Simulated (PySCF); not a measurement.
# SiSe (SMILES [Si][Se]): CCSD(T)/STO-6G

What is the vertical singlet–triplet gap of SiSe at CCSD(T)/STO-6G? The job is set up through a Python script.

Program for the calculation: PySCF 2.14.0.

15 further runs of the same task are left out: 7 that didn't finish, 8 set aside as unsound or not needed.

## 1. The structure to begin with

The species is SiSe (2 atoms), meant as a singlet with charge 0. SMILES: `[Si][Se]`. The shape comes from GFN2-xTB, which is rough for such elements, and wasn't checked as a minimum.

Bond lengths: Si1–Se2 2.125 Å.

## 2. The energy at CCSD(T)/STO-6G

The input, job.py:

```python
from pyscf import gto, scf, cc

mol = gto.M(
    atom=[
    ('Si', (0.000000, 0.000000, 0.000000)),
    ('Se', (0.000000, 0.000000, 2.124530)),
],
    verbose=3,
    basis='sto-6g',
    spin=0,
    max_memory=1860,
)

mf = scf.RHF(mol)
mf.conv_tol = 1e-10
mf.kernel()
if not mf.converged:
    mf = mf.newton().run(mf.mo_coeff, mf.mo_occ)

mycc = cc.CCSD(mf, frozen=14)
mycc.kernel()
e_t = mycc.ccsd_t()
etot = mycc.e_tot + e_t
print('E = %.10f Eh' % etot)
```

Command:

```console
$ OMP_NUM_THREADS=1 python job.py
```

What it wrote:

```text
converged SCF energy = -2675.55410097398
E(CCSD) = -2675.637186042112  E_corr = -0.08308506813138697
CCSD(T) correction = -0.0106281508605669
E = -2675.6478141930 Eh
```

It took 1.3 s on 1 thread of Arm Neoverse V1, shared host; peak memory 0.1 GiB.

## 3. The triplet at the same level

The input, input.py:

```python
from pyscf import gto, scf, cc

mol = gto.M(
    atom=[
    ('Si', (0.000000, 0.000000, 0.000000)),
    ('Se', (0.000000, 0.000000, 2.124530)),
],
    spin=2,
    max_memory=1860,
    charge=0,
    basis='sto-6g',
    verbose=4,
)

mf = scf.UHF(mol)
mf.conv_tol = 1e-10
mf.kernel()
if not mf.converged:
    mf = mf.newton().run(mf.mo_coeff, mf.mo_occ)

mycc = cc.CCSD(mf, frozen=14)
mycc.kernel()
e_t = mycc.ccsd_t()
etot = mycc.e_tot + e_t
print('E(%s) = %.9f' % ('CCSD(T)', etot))
```

Command:

```console
$ OMP_NUM_THREADS=1 python input.py
```

What it wrote:

```text
PySCF version 2.14.0

[INPUT] num. atoms = 2
[INPUT] num. electrons = 48
[INPUT] charge = 0
[INPUT] spin (= nelec alpha-beta = 2S) = 2
[INPUT] symmetry False subgroup None
[INPUT] Mole.unit = angstrom
[INPUT] Symbol           X                Y                Z      unit          X                Y                Z       unit  Magmom
[INPUT]  1 Si     0.000000000000   0.000000000000   0.000000000000 AA    0.000000000000   0.000000000000   0.000000000000 Bohr   0.0
[INPUT]  2 Se     0.000000000000   0.000000000000   2.124530000000 AA    0.000000000000   0.000000000000   4.014779843422 Bohr   0.0

nuclear repulsion = 118.561918352727
number of shells = 13
number of NR pGTOs = 162
number of NR cGTOs = 27
basis = sto-6g
ecp = {}

******** <class 'pyscf.scf.uhf.UHF'> ********
method = UHF
initial guess = minao
damping factor = 0
level_shift factor = 0
DIIS = <class 'pyscf.scf.diis.CDIIS'>
diis_start_cycle = 1
diis_space = 8
diis_damp = 0
SCF conv_tol = 1e-10
SCF conv_tol_grad = None
SCF max_cycles = 50
direct_scf = True
direct_scf_tol = 1e-13
number electrons alpha = 25  beta = 23
Set gradient conv threshold to 1e-05
init E= -2672.46645432861

[... the frontier-level lines of each cycle are left out ...]


[... 58 lines left out ...]
converged SCF energy = -2675.45789772689  <S^2> = 2.0326839  2S+1 = 3.0217107
[... 12 lines left out ...]
Init t2, MP2 energy = -0.039241020100109
[... 19 lines left out ...]
UCCSD converged
[... 2 lines left out ...]
E(CCSD(T)) = -2675.518016702
```

It took 1.4 s on 1 thread of Arm Neoverse V1, shared host; peak memory 0.1 GiB.

## 4. Summary of results

Level: CCSD(T)/STO-6G, 14 core orbitals frozen.

| quantity | value |
| --- | --- |
| singlet: total energy | -2675.64781 Eh |
| singlet: dipole moment (Hartree–Fock density) | 3.94 D |
| singlet: HOMO energy (Hartree–Fock orbitals) | -6.16 eV |
| singlet: LUMO energy (Hartree–Fock orbitals) | 5.22 eV |
| singlet: HOMO–LUMO gap (Hartree–Fock orbitals) | 11.38 eV |
| singlet: correlation energy (14 core orbitals frozen) | -93.7 mEh |
| singlet: (T) correction | -10.63 mEh |
| singlet: T1 diagnostic | 0.030 |
| triplet: total energy | -2675.51802 Eh |
| triplet: dipole moment (Hartree–Fock density) | 4.00 D |
| triplet: HOMO energy (Hartree–Fock orbitals) (highest over α and β) | -4.01 eV |
| triplet: LUMO energy (Hartree–Fock orbitals) (lowest over α and β) | 2.35 eV |
| triplet: correlation energy (14 core orbitals frozen) | -60.1 mEh |
| triplet: (T) correction | -3.95 mEh |
| triplet: ⟨S²⟩ of the reference determinant | 2.033 |
| triplet: T1 diagnostic | 0.031 |
| vertical energy of the triplet above the singlet | 3.532 eV |

What this shows: At this shape the triplet lies 3.53 eV (341 kJ/mol) above the singlet. In a minimal basis such a difference can be off by several eV, whatever the method. The T1 diagnostic (singlet) of 0.030 is above the customary mark for such species, so a single reference may not serve. The triples (singlet) make up 11.3 % of the correlation energy. The triples (triplet) make up 6.6 % of the correlation energy.
